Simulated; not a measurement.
This script for the interaction energy of a dimer with the counterpoise correction of H2OSi, SMILES O=[SiH2] with the program through its Python package holds a mistake.

Script `dimer_h2osi.py`:
```python
import dft as az

FIRST = [
    ("O", (-0.2815, 0.4109, 1.4616)),
    ("Si", (-0.0075, 0.0109, 0.0379)),
    ("H", (0.4307, -1.312, -0.3845)),
    ("H", (-0.1417, 0.8902, -1.1151)),
]
SECOND = [
    ("O", (1.2798, 3.3523, -0.5867)),
    ("Si", (1.3577, 4.8511, -0.4903)),
    ("H", (2.2692, 5.5821, 0.3788)),
    ("H", (0.5328, 5.779, -1.2513)),
]

def energy(atoms, ghosts=()):
    molecule = az.Crystal.molecule()
    for symbol, xyz in atoms:
        molecule = molecule.atom(symbol, xyz)
    calc = (
        molecule.calculation()
        .basis(gaussian="def2-SVPD")
        .functional("b3lyp")
    )
    deck = calc.input()
    if ghosts:
        deck = deck.set(az.key.basis.gaussian.ghost_atoms, [{"symbol": s, "position_ang": list(xyz)} for s, xyz in ghosts])
    return az.Session.from_dict(deck).execute().report["free_energy_ev"]


def main() -> None:
    both = energy(FIRST + SECOND)
    alone = energy(FIRST) + energy(SECOND)
    ghosted = energy(FIRST, SECOND) + energy(SECOND, FIRST)
    print(f"dimer {both:.6f} eV")
    print(f"interaction, uncorrected   {96.485332 * (both - alone):8.3f} kJ/mol")
    print(f"interaction, counterpoise  {96.485332 * (both - ghosted):8.3f} kJ/mol")
    print(f"basis-set superposition    {96.485332 * (alone - ghosted):8.3f} kJ/mol")


if __name__ == "__main__":
    main()
```

Output of `python dimer_h2osi.py`:
```text
Traceback (most recent call last):
  File "dimer_h2osi.py", line 42, in <module>
    main()
    ~~~~^^
  File "dimer_h2osi.py", line 32, in main
    both = energy(FIRST + SECOND)
  File "dimer_h2osi.py", line 28, in energy
    return az.Session.from_dict(deck).execute().report["free_energy_ev"]
           ^^^^^^^^^^^^^^^^^^^^^^^^^^^^^^^^^^
AttributeError: 'dft.Session' object has no attribute 'execute'
```

What is wrong, and how is it mended?

The fault: a session has to be planned before it's executed. The change:

```diff
--- before
+++ after
@@ -27,3 +27,3 @@
         deck = deck.set(az.key.basis.gaussian.ghost_atoms, [{"symbol": s, "position_ang": list(xyz)} for s, xyz in ghosts])
-    return az.Session.from_dict(deck).execute().report["free_energy_ev"]
+    return az.Session.from_dict(deck).plan().execute().report["free_energy_ev"]
```

With that change:

```console
$ python dimer_h2osi.py
dimer -19906.475715 eV
interaction, uncorrected    -10.090 kJ/mol
interaction, counterpoise    -8.587 kJ/mol
basis-set superposition       1.504 kJ/mol
```

Caveats:
- Total energies depend on the basis set; only differences at equal settings carry meaning.
- The dimer is a generated trial pose of unrelaxed monomers, not a minimum, so the figure is no binding energy, and the basis set is small.
- b3lyp holds the VWN-RPA fit, as in Gaussian; the form of ORCA and Turbomole is b3lyp5.
- This level lacks the dispersion part of the attraction (electrostatics and induction are there), which can decide the sign where the interaction is weak.
- The whole script took 9.6 s on 1 thread of Arm Neoverse V2 (shared host), peak memory 0.27 GiB.
